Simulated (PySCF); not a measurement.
# 3-methylcyclohexanone: a tour of settings

Aim: see how 3-methylcyclohexanone (`C[C@@H]1CCCC(=O)C1`) answers to the choice of functional, basis, grid and SCF options.

The runs use PySCF 2.14.0, with density-fitted response routines of our own; the level of theory stands in each step. All values are computed, except where a source is named. Atoms are numbered from 0 throughout.

## 1. The starting structure

20 atoms, charge 0, multiplicity 1; geometry from: GFN2-xTB.

Bonds of the start (Å): C0–C1 1.53, C1–C2 1.53, C2–C3 1.52, C3–C4 1.53, C4–C5 1.51, C5–O6 1.20, C5–C7 1.51, C7–C1 1.53, C0–H8 1.09, C0–H9 1.09, C0–H10 1.09, C1–H11 1.10, C2–H12 1.09, C2–H13 1.09, C3–H14 1.09, C3–H15 1.09, C4–H16 1.09, C4–H17 1.09, C7–H18 1.09, C7–H19 1.09.

## 2. Spin-spin couplings: OPBE/pcSseg-1

The job: settings as JSON, then the geometry in Å.

```
{"job": {"kind": "j", "xc": "OPBE", "basis": "pcSseg-1"}, "charge": 0, "multiplicity": 1}
C     -2.331335    -0.278369     0.311411
C     -0.940818     0.221626    -0.068795
C     -0.170491    -0.833160    -0.861596
C      1.209025    -0.314133    -1.250523
C      2.015266     0.064558    -0.005870
C      1.246588     1.062973     0.828033
O      1.698003     2.127450     1.166817
C     -0.146703     0.605358     1.187163
H     -2.258688    -1.170706     0.929951
H     -2.902226    -0.524661    -0.581015
H     -2.874989     0.482729     0.866141
H     -1.049945     1.116524    -0.691770
H     -0.067268    -1.738163    -0.257345
H     -0.731392    -1.094783    -1.761162
H      1.750880    -1.073641    -1.817362
H      1.101360     0.565753    -1.889264
H      2.981443     0.488494    -0.282746
H      2.187914    -0.827579     0.601226
H     -0.064212    -0.268530     1.838514
H     -0.657559     1.398938     1.735156
```

Method: OPBE/pcSseg-1 indirect spin-spin coupling, non-relativistic, gas phase.

Run with:

```bash
OMP_NUM_THREADS=1 python probes_run.py task.json out
```

One launch serves the whole session: the jobs run in the order shown.

Log:

```text
coarse grid: 16128 points
cycle   1  E = -348.7918558232  dE =  7.738e-01  |g| = 8.855e-01  |ddm| = 3.945e+00
cycle   2  E = -348.1103483563  dE =  6.815e-01  |g| = 1.971e+00  |ddm| = 3.524e+00
cycle   3  E = -348.9283666836  dE = -8.180e-01  |g| = 4.140e-01  |ddm| = 2.958e+00
cycle   4  E = -348.9679411827  dE = -3.957e-02  |g| = 8.543e-02  |ddm| = 4.300e-01
cycle   5  E = -348.9694087156  dE = -1.468e-03  |g| = 3.072e-02  |ddm| = 9.928e-02
cycle   6  E = -348.9696067621  dE = -1.980e-04  |g| = 1.036e-02  |ddm| = 3.630e-02
cycle   7  E = -348.9696322172  dE = -2.546e-05  |g| = 1.914e-03  |ddm| = 1.009e-02
cycle   8  E = -348.9696330163  dE = -7.991e-07  |g| = 4.758e-04  |ddm| = 2.259e-03
final grid: 154128 points
cycle   9  E = -349.0101044123  dE = -1.106e-04  |g| = 3.084e-02  |ddm| = 7.407e-02
cycle  10  E = -349.0087969631  dE =  1.307e-03  |g| = 8.652e-02  |ddm| = 9.561e-02
cycle  11  E = -349.0102885293  dE = -1.492e-03  |g| = 5.656e-03  |ddm| = 7.287e-02
cycle  12  E = -349.0102961433  dE = -7.614e-06  |g| = 8.381e-04  |ddm| = 5.120e-03
cycle  13  E = -349.0102963108  dE = -1.675e-07  |g| = 2.955e-04  |ddm| = 1.536e-03
cycle  14  E = -349.0102963298  dE = -1.893e-08  |g| = 1.063e-04  |ddm| = 3.456e-04
cycle  15  E = -349.0102963323  dE = -2.545e-09  |g| = 2.430e-05  |ddm| = 9.528e-05
cycle  16  E = -349.0102963324  dE = -1.324e-10  |g| = 6.419e-06  |ddm| = 2.886e-05
converged SCF energy = -349.0102963324

Indirect spin-spin couplings (Hz)
  i      j    bonds     total        FC       PSO       DSO        SD
  0 C    1 C    1     40.192    40.469    -0.504     0.227         -
  0 C    2 C    2     -0.614    -0.412    -0.227     0.026         -
  0 C    3 C    3      4.749     4.806    -0.001    -0.056         -
  0 C    5 C    3      4.127     4.089     0.073    -0.035         -
  0 C    6 O    4     -0.225    -0.130    -0.128     0.033         -
  0 C    7 C    2     -0.902    -0.701    -0.234     0.033         -
  0 C    8 H    1    130.112   128.176     1.210     0.725         -
  0 C    9 H    1    127.916   125.980     1.244     0.693         -
  0 C   10 H    1    128.975   127.058     1.225     0.692         -
  0 C   11 H    2     -3.497    -3.438     0.029    -0.088         -
  0 C   12 H    3      1.693     1.711    -0.085     0.067         -
  0 C   13 H    3      1.611     1.626    -0.071     0.056         -
  0 C   14 H    4      1.107     1.147     0.242    -0.282         -
  0 C   15 H    4     -0.336    -0.292     0.160    -0.204         -
  0 C   16 H    5      0.486     0.534     0.258    -0.305         -
  0 C   18 H    3      2.677     2.690    -0.099     0.086         -
  0 C   19 H    3      1.444     1.459    -0.074     0.059         -
  1 C    2 C    1     39.829    40.221    -0.663     0.271         -
  1 C    3 C    2     -1.221    -0.987    -0.288     0.054         -
  1 C    4 C    3      0.182     0.210    -0.059     0.030         -
  1 C    5 C    2     -1.950    -1.774    -0.271     0.096         -
  1 C    6 O    3     -0.803    -0.870     0.039     0.028         -
  1 C    7 C    1     36.752    36.917    -0.445     0.280         -
  1 C    8 H    2     -3.949    -3.981     0.072    -0.040         -
  1 C    9 H    2     -2.664    -2.669     0.059    -0.053         -
  1 C   10 H    2     -3.070    -3.070     0.058    -0.058         -
  1 C   11 H    1    139.622   137.799     0.618     1.205         -
  1 C   12 H    2     -3.303    -3.325    -0.026     0.047         -
  1 C   13 H    2     -3.145    -3.133    -0.028     0.016         -
  1 C   14 H    3      8.326     8.413     0.274    -0.361         -
  1 C   15 H    3      1.759     1.766    -0.169     0.163         -
  1 C   16 H    4     -0.371    -0.318     0.248    -0.300         -
  1 C   17 H    4     -0.344    -0.323     0.053    -0.074         -
  1 C   18 H    2     -4.703    -4.787     0.019     0.066         -
  1 C   19 H    2     -3.205    -3.263     0.031     0.027         -
  2 C    3 C    1     38.511    38.725    -0.453     0.239         -
  2 C    4 C    2     -2.002    -1.880    -0.166     0.044         -
  2 C    5 C    3      2.031     2.100    -0.128     0.059         -
  2 C    6 O    4      0.196     0.141     0.016     0.039         -
  2 C    7 C    2     -1.930    -1.796    -0.185     0.051         -
  2 C    8 H    3      1.852     1.861    -0.102     0.093         -
  2 C    9 H    3      1.686     1.699    -0.102     0.090         -
  2 C   10 H    3      8.441     8.541     0.288    -0.388         -
  2 C   11 H    2     -2.736    -2.725    -0.036     0.025         -
  2 C   12 H    1    135.333   133.401     0.886     1.047         -
  2 C   13 H    1    133.202   131.301     0.919     0.981         -
  2 C   14 H    2     -3.347    -3.308     0.038    -0.077         -
  2 C   15 H    2     -2.943    -2.955     0.045    -0.032         -
  2 C   16 H    3      6.695     6.783     0.298    -0.386         -
  2 C   17 H    3      1.625     1.586    -0.067     0.106         -
  2 C   18 H    3      1.704     1.678    -0.098     0.125         -
  2 C   19 H    3      5.633     5.720     0.301    -0.388         -
  3 C    4 C    1     36.149    36.159    -0.252     0.241         -
  3 C    5 C    2     -2.386    -2.191    -0.277     0.082         -
  3 C    6 O    3     -0.795    -0.888     0.059     0.034         -
  3 C    7 C    3      0.266     0.290    -0.049     0.024         -
  3 C    8 H    4     -0.306    -0.263     0.159    -0.203         -
  3 C    9 H    4     -0.296    -0.255     0.140    -0.181         -
  3 C   10 H    4      1.075     1.117     0.243    -0.285         -
  3 C   11 H    3      1.755     1.763    -0.158     0.150         -
  3 C   12 H    2     -3.500    -3.485     0.022    -0.037         -
  3 C   13 H    2     -2.944    -2.913     0.034    -0.065         -
  3 C   14 H    1    135.189   133.362     0.915     0.912         -
  3 C   15 H    1    138.506   136.666     0.864     0.976         -
  3 C   16 H    2     -2.847    -2.881     0.114    -0.080         -
  3 C   17 H    2     -4.845    -4.889     0.084    -0.040         -
  3 C   18 H    4     -0.332    -0.310     0.080    -0.102         -
  3 C   19 H    4     -0.162    -0.103     0.271    -0.331         -
  4 C    5 C    1     44.612    46.206    -1.906     0.312         -
  4 C    6 O    2     -0.710    -2.365     1.627     0.028         -
  4 C    7 C    2     10.861    11.034    -0.212     0.039         -
  4 C   11 H    4     -0.183    -0.160     0.041    -0.064         -
  4 C   12 H    3      2.153     2.109    -0.076     0.120         -
  4 C   13 H    3      6.836     6.928     0.292    -0.383         -
  4 C   14 H    2     -3.763    -3.761     0.058    -0.060         -
  4 C   15 H    2     -1.929    -1.947     0.037    -0.019         -
  4 C   16 H    1    139.238   137.444     0.820     0.975         -
  4 C   17 H    1    134.303   132.186     1.093     1.024         -
  4 C   18 H    3     -0.380    -0.401    -0.075     0.096         -
  4 C   19 H    3      2.025     2.096     0.332    -0.403         -
  5 C    6 O    1     15.052    -3.124    18.271    -0.095         -
  5 C    7 C    1     44.483    46.087    -1.923     0.319         -
  5 C    8 H    4     -0.270    -0.232     0.084    -0.122         -
  5 C    9 H    4      1.815     1.833     0.210    -0.227         -
  5 C   11 H    3      1.051     0.934    -0.163     0.281         -
  5 C   12 H    4     -0.395    -0.241    -0.192     0.038         -
  5 C   13 H    4     -0.624    -0.557     0.186    -0.253         -
  5 C   14 H    3      7.026     7.066     0.265    -0.304         -
  5 C   15 H    3      1.244     1.140    -0.134     0.238         -
  5 C   16 H    2     -5.938    -5.573    -0.431     0.066         -
  5 C   17 H    2     -4.021    -3.966    -0.235     0.179         -
  5 C   18 H    2     -4.139    -4.086    -0.252     0.199         -
  5 C   19 H    2     -6.026    -5.661    -0.456     0.091         -
  6 O    7 C    2     -0.620    -2.273     1.628     0.025         -
  6 O    9 H    5     -0.159    -0.182    -0.121     0.145         -
  6 O   12 H    5      0.239    -0.065     0.122     0.181         -
  6 O   13 H    5     -0.170    -0.282    -0.079     0.191         -
  6 O   14 H    4     -0.253    -0.305    -0.154     0.205         -
  6 O   16 H    3     -0.513    -1.090     0.579    -0.002         -
  6 O   17 H    3     -1.880    -2.339     0.235     0.224         -
  6 O   18 H    3     -1.871    -2.327     0.238     0.218         -
  6 O   19 H    3     -0.524    -1.106     0.596    -0.013         -
  7 C    8 H    3      1.710     1.709    -0.108     0.108         -
  7 C    9 H    3      7.614     7.712     0.276    -0.374         -
  7 C   10 H    3      1.511     1.499    -0.107     0.120         -
  7 C   11 H    2     -1.645    -1.642    -0.065     0.062         -
  7 C   12 H    3      2.094     2.065    -0.110     0.139         -
  7 C   13 H    3      6.054     6.145     0.295    -0.385         -
  7 C   14 H    4     -0.655    -0.588     0.264    -0.331         -
  7 C   15 H    4     -0.207    -0.176     0.048    -0.079         -
  7 C   16 H    3      2.160     2.230     0.332    -0.402         -
  7 C   17 H    3     -0.359    -0.378    -0.077     0.097         -
  7 C   18 H    1    134.391   132.274     1.021     1.096         -
  7 C   19 H    1    139.314   137.515     0.752     1.047         -
  8 H    9 H    2    -13.239   -13.162     2.397    -2.475         -
  8 H   10 H    2    -13.307   -13.229     2.403    -2.482         -
  8 H   11 H    3      9.292     9.678     2.271    -2.657         -
  8 H   13 H    4     -0.291    -0.192     0.292    -0.391         -
  8 H   14 H    5     -0.250    -0.130     0.739    -0.859         -
  8 H   16 H    6     -0.166    -0.008     0.905    -1.063         -
  8 H   19 H    4     -0.264    -0.169     0.323    -0.418         -
  9 H   10 H    2    -13.638   -13.535     2.452    -2.555         -
  9 H   11 H    3      1.900     1.948     0.117    -0.165         -
  9 H   12 H    4     -0.280    -0.186     0.278    -0.373         -
  9 H   14 H    5     -0.218    -0.107     0.702    -0.814         -
  9 H   16 H    6     -0.193    -0.035     0.946    -1.104         -
  9 H   17 H    6     -0.150    -0.021     0.756    -0.886         -
  9 H   18 H    4     -0.299    -0.087     1.222    -1.433         -
  9 H   19 H    4     -0.397    -0.189     1.180    -1.389         -
 10 H   11 H    3      1.888     1.937     0.121    -0.171         -
 10 H   12 H    4     -0.538    -0.321     1.225    -1.442         -
 10 H   13 H    4     -0.390    -0.171     1.218    -1.437         -
 10 H   15 H    5     -0.242    -0.118     0.742    -0.866         -
 10 H   16 H    6     -0.175    -0.011     0.956    -1.121         -
 10 H   17 H    6     -0.151    -0.020     0.763    -0.893         -
 10 H   18 H    4     -0.265    -0.191     0.211    -0.285         -
 11 H   12 H    3      8.763     9.131     2.194    -2.562         -
 11 H   13 H    3      1.568     1.568     0.010    -0.010         -
 11 H   14 H    4     -0.558    -0.352     1.165    -1.372         -
 11 H   15 H    4     -0.213    -0.481    -1.596     1.865         -
 11 H   17 H    5     -0.295    -0.072     1.174    -1.397         -
 11 H   18 H    3      9.787    10.131     2.175    -2.520         -
 11 H   19 H    3      1.817     1.783    -0.099     0.134         -
 12 H   13 H    2    -13.870   -13.917     1.875    -1.828         -
 12 H   14 H    3      1.798     1.845     0.103    -0.150         -
 12 H   15 H    3      9.918    10.290     2.234    -2.606         -
 12 H   16 H    4     -0.699    -0.502     1.231    -1.428         -
 12 H   17 H    4     -0.345    -0.585    -1.398     1.638         -
 12 H   18 H    4     -0.373    -0.636    -1.479     1.741         -
 12 H   19 H    4     -0.691    -0.492     1.255    -1.453         -
 13 H   14 H    3      2.023     2.088     0.162    -0.227         -
 13 H   15 H    3      1.673     1.704     0.082    -0.113         -
 13 H   16 H    4      0.767     0.971     1.445    -1.649         -
 13 H   17 H    4     -0.516    -0.313     1.205    -1.408         -
 13 H   18 H    4     -0.510    -0.304     1.238    -1.445         -
 13 H   19 H    4      1.090     1.315     1.509    -1.735         -
 14 H   15 H    2    -13.780   -13.770     2.007    -2.018         -
 14 H   16 H    3      1.837     1.904     0.252    -0.319         -
 14 H   17 H    3      3.697     3.723     0.090    -0.117         -
 15 H   16 H    3      2.034     2.042     0.037    -0.045         -
 15 H   17 H    3     10.906    11.264     2.259    -2.617         -
 15 H   18 H    5     -0.307    -0.076     1.211    -1.442         -
 16 H   17 H    2    -13.973   -14.019     2.020    -1.974         -
 16 H   18 H    4     -0.280    -0.070     1.252    -1.462         -
 16 H   19 H    4      1.218     1.494     1.506    -1.783         -
 17 H   18 H    4      0.963     0.749    -1.332     1.545         -
 17 H   19 H    4     -0.317    -0.108     1.246    -1.456         -
 18 H   19 H    2    -13.947   -14.043     1.850    -1.754         -
```

Wall time 73 s (1 thread of Arm Neoverse N1, shared host); peak memory 0.73 GiB.

This basis has no tight s functions, so the Fermi-contact terms are rough.

A choice of the couplings up to four bonds, sorted by the number of bonds, with means over like pairs; isotopes 13C, 1H, 17O:

| pair | bonds | J (Hz) | Fermi contact (Hz) | dihedral (°) |
| --- | --- | --- | --- | --- |
| C1–H11 | 1 | 139.6 | 137.8 | – |
| C7–H19 | 1 | 139.3 | 137.5 | – |
| C4–H16 | 1 | 139.2 | 137.4 | – |
| C3–H15 | 1 | 138.5 | 136.7 | – |
| C2–H12 | 1 | 135.3 | 133.4 | – |
| C3–H14 | 1 | 135.2 | 133.4 | – |
| C7–H18 | 1 | 134.4 | 132.3 | – |
| C4–H17 | 1 | 134.3 | 132.2 | – |
| C2–H13 | 1 | 133.2 | 131.3 | – |
| H16–H17 | 2 | -14.0 | -14.0 | – |
| H18–H19 | 2 | -13.9 | -14.0 | – |
| H12–H13 | 2 | -13.9 | -13.9 | – |
| H14–H15 | 2 | -13.8 | -13.8 | – |
| H8–H9 | 2 | -13.4 | -13.3 | – |
| C4–C7 | 2 | 10.9 | 11.0 | – |
| C5–H19 | 2 | -6.0 | -5.7 | – |
| C5–H16 | 2 | -5.9 | -5.6 | – |
| C3–H17 | 2 | -4.8 | -4.9 | – |
| H15–H17 | 3 | 10.9 | 11.3 | -176 |
| H12–H15 | 3 | 9.9 | 10.3 | 178 |
| H11–H18 | 3 | 9.8 | 10.1 | 178 |
| H11–H12 | 3 | 8.8 | 9.1 | -179 |
| C1–H14 | 3 | 8.3 | 8.4 | -180 |
| C5–H14 | 3 | 7.0 | 7.1 | -177 |
| C4–H13 | 3 | 6.8 | 6.9 | 180 |
| C2–H16 | 3 | 6.7 | 6.8 | -177 |
| C7–H13 | 3 | 6.1 | 6.1 | -179 |
| H16–H19 | 4 | 1.2 | 1.5 | – |
| C0–H14 | 4 | 1.1 | 1.1 | – |
| H13–H19 | 4 | 1.1 | 1.3 | – |

The spin-dipole term was not solved, so all couplings lack that part.

The response was solved for the nuclei of C, H alone, so couplings that need other nuclei can be missing.

Quadrupole couplings from the field gradients of the same density:

| atom | isotope | eQq/h (MHz) | η |
| --- | --- | --- | --- |
| O6 | 17O | 11.7 | 0.45 |

## 3. Excited states and response: PBE0/IGLO-II

Settings changed since step 2:

```diff
@@ -1,2 +1,2 @@
-{"job": {"kind": "j", "xc": "OPBE", "basis": "pcSseg-1"}, "charge": 0, "multiplicity": 1}
+{"job": {"kind": "uv", "xc": "PBE0", "basis": "IGLO-II", "nstates": 1, "ntriplets": 0, "tda": false, "scf": {"aux": "def2-universal-jkfit"}}, "charge": 0, "multiplicity": 1}
 C     -2.331335    -0.278369     0.311411
```

With the program's defaults for keys left out, this is: TDDFT PBE0/IGLO-II, vertical, gas phase, core orbitals frozen in the response.

Log:

```text
final grid: 154128 points
cycle   1  E = -348.7374217283  dE =  1.068e+00  |g| = 8.342e-01  |ddm| = 3.326e+00
cycle   2  E = -348.3915641070  dE =  3.459e-01  |g| = 1.596e+00  |ddm| = 2.382e+00
cycle   3  E = -348.8711040958  dE = -4.795e-01  |g| = 2.040e-01  |ddm| = 1.814e+00
cycle   4  E = -348.8801194777  dE = -9.015e-03  |g| = 6.729e-02  |ddm| = 1.944e-01
cycle   5  E = -348.8811198204  dE = -1.000e-03  |g| = 1.288e-02  |ddm| = 6.362e-02
cycle   6  E = -348.8811527725  dE = -3.295e-05  |g| = 4.229e-03  |ddm| = 1.184e-02
cycle   7  E = -348.8811565426  dE = -3.770e-06  |g| = 8.605e-04  |ddm| = 3.852e-03
cycle   8  E = -348.8811566887  dE = -1.461e-07  |g| = 2.237e-04  |ddm| = 1.252e-03
cycle   9  E = -348.8811566987  dE = -1.002e-08  |g| = 6.914e-05  |ddm| = 2.488e-04
cycle  10  E = -348.8811566998  dE = -1.072e-09  |g| = 1.455e-05  |ddm| = 8.458e-05
cycle  11  E = -348.8811566998  dE = -4.354e-11  |g| = 5.342e-06  |ddm| = 1.813e-05
converged SCF energy = -348.8811566998

Static polarisability (au): isotropic 78.976, principal 66.847 81.315 88.766

Singlet excitations
state   eV       nm        f      main configurations
  1   4.3282    286.5   0.00001   H->L 0.97
```

It took 57 s on 1 thread of Arm Neoverse N1, shared host; peak memory 0.88 GiB.

Frontier orbitals and where they lie:

| orbital | eV | atoms |
| --- | --- | --- |
| HOMO−3 | -9.44 | C1 16 %, H11 14 %, C2 13 % |
| HOMO−2 | -9.19 | C2 16 %, C3 14 %, O6 13 % |
| HOMO−1 | -9.05 | C1 20 %, C2 20 %, C7 11 % |
| HOMO | -6.90 | O6 60 %, C4 12 %, C7 11 % |
| LUMO | -0.30 | C5 46 %, O6 29 %, H17 5 % |
| LUMO+1 | 1.45 | H13 16 %, H11 12 %, H9 12 % |
| LUMO+2 | 1.61 | H18 17 %, H17 14 %, H12 13 % |

Further results of this job:

| property | computed |
| --- | --- |
| dipole moment (D) | 3.24 |
| polarisability (Å³) | 11.70 |
| HOMO–LUMO gap (eV) | 6.60 |
| −ε(HOMO) (eV) | 6.90 |

## 4. TDDFT and polarisability: PBE0/def2-SVPD in chloroform

Settings changed since step 3:

```diff
@@ -1,2 +1,2 @@
-{"job": {"kind": "uv", "xc": "PBE0", "basis": "IGLO-II", "nstates": 1, "ntriplets": 0, "tda": false, "scf": {"aux": "def2-universal-jkfit"}}, "charge": 0, "multiplicity": 1}
+{"job": {"kind": "uv", "xc": "PBE0", "basis": "def2-SVPD", "solvent": "chloroform", "nstates": 25, "ntriplets": 2, "tda": true, "scf": {"guess": "huckel", "level_shift": 0.1}}, "charge": 0, "multiplicity": 1}
 C     -2.331335    -0.278369     0.311411
```

Level: TDA PBE0/def2-SVPD, vertical, IEF-PCM chloroform (non-equilibrium linear response), core orbitals frozen in the response.

Log:

```text
final grid: 154128 points
cycle   1  E = -343.7901515643  dE =  5.303e-01  |g| = 4.605e+00  |ddm| = 1.393e+01
cycle   2  E = -334.3694375533  dE =  9.421e+00  |g| = 6.795e+00  |ddm| = 1.185e+02
cycle   3  E = -348.2774936275  dE = -1.391e+01  |g| = 1.182e+00  |ddm| = 1.169e+02
cycle   4  E = -348.4567892953  dE = -1.793e-01  |g| = 7.232e-01  |ddm| = 3.815e+00
cycle   5  E = -348.5688884996  dE = -1.121e-01  |g| = 1.015e-01  |ddm| = 1.208e+00
cycle   6  E = -348.5715914625  dE = -2.703e-03  |g| = 3.504e-02  |ddm| = 2.437e-01
cycle   7  E = -348.5719338632  dE = -3.424e-04  |g| = 7.885e-03  |ddm| = 8.717e-02
cycle   8  E = -348.5719487322  dE = -1.487e-05  |g| = 1.617e-03  |ddm| = 2.199e-02
cycle   9  E = -348.5719492790  dE = -5.468e-07  |g| = 9.499e-04  |ddm| = 6.085e-03
cycle  10  E = -348.5719494793  dE = -2.003e-07  |g| = 1.729e-04  |ddm| = 2.400e-03
cycle  11  E = -348.5719494900  dE = -1.072e-08  |g| = 4.379e-05  |ddm| = 8.724e-04
cycle  12  E = -348.5719494907  dE = -7.250e-10  |g| = 1.425e-05  |ddm| = 1.886e-04
level shift removed, Fock matrix diagonalised once more
converged SCF energy = -348.5719494907

Static polarisability (au): isotropic 102.997, principal 88.478 105.760 114.753

Singlet excitations
state   eV       nm        f      main configurations
  1   4.4381    279.4   0.00002   H->L 0.97
  2   6.9751    177.8   0.03721   H->L+1 0.77, H->L+2 0.12
  3   7.0877    174.9   0.00987   H-1->L 0.86
  4   7.3212    169.3   0.06395   H-2->L 0.75, H-3->L 0.11
  5   7.4166    167.2   0.00262   H->L+3 0.58, H->L+2 0.32
  6   7.5342    164.6   0.02020   H-3->L 0.50, H->L+3 0.22, H->L+2 0.19
  7   7.5842    163.5   0.03594   H->L+4 0.45, H-3->L 0.21, H->L+1 0.08
  8   7.6402    162.3   0.02162   H->L+4 0.42, H->L+2 0.24, H-3->L 0.15
  9   7.9375    156.2   0.02451   H-4->L 0.96
 10   8.3286    148.9   0.08174   H->L+5 0.84
 11   8.3990    147.6   0.05008   H->L+6 0.83
 12   8.5958    144.2   0.00640   H->L+7 0.76
 13   8.6747    142.9   0.00534   H-6->L 0.33, H-1->L+1 0.24, H-7->L 0.21
 14   8.7469    141.7   0.03605   H-1->L+1 0.58, H-6->L 0.29
 15   8.7836    141.2   0.05342   H->L+8 0.41, H-6->L 0.16, H-5->L 0.15
 16   8.8186    140.6   0.05078   H->L+8 0.32, H-5->L 0.21, H-7->L 0.16
 17   8.8859    139.5   0.02401   H->L+9 0.69, H->L+8 0.15
 18   8.9235    138.9   0.03138   H-2->L+1 0.75
 19   9.0304    137.3   0.11167   H-7->L 0.26, H-2->L+1 0.15, H-9->L 0.14
 20   9.0500    137.0   0.00035   H->L+10 0.73
 21   9.0791    136.6   0.00599   H-3->L+1 0.77
 22   9.1572    135.4   0.01512   H-1->L+3 0.70, H-1->L+2 0.18
 23   9.2034    134.7   0.06689   H-1->L+2 0.67, H-1->L+3 0.22
 24   9.3276    132.9   0.02994   H-2->L+3 0.26, H-8->L 0.16, H-9->L 0.15
 25   9.3560    132.5   0.00156   H-1->L+4 0.48, H-4->L+1 0.10, H-2->L+3 0.10

Triplet excitations (Tamm-Dancoff, eV): 3.8416 6.0748
```

It took 1.9 min on 1 thread of Arm Neoverse N1, shared host; peak memory 1.3 GiB.

In short: HOMO -7.11 eV, LUMO -0.48 eV; lowest singlet 4.44 eV.

(Part 1 of 2 ends here.)
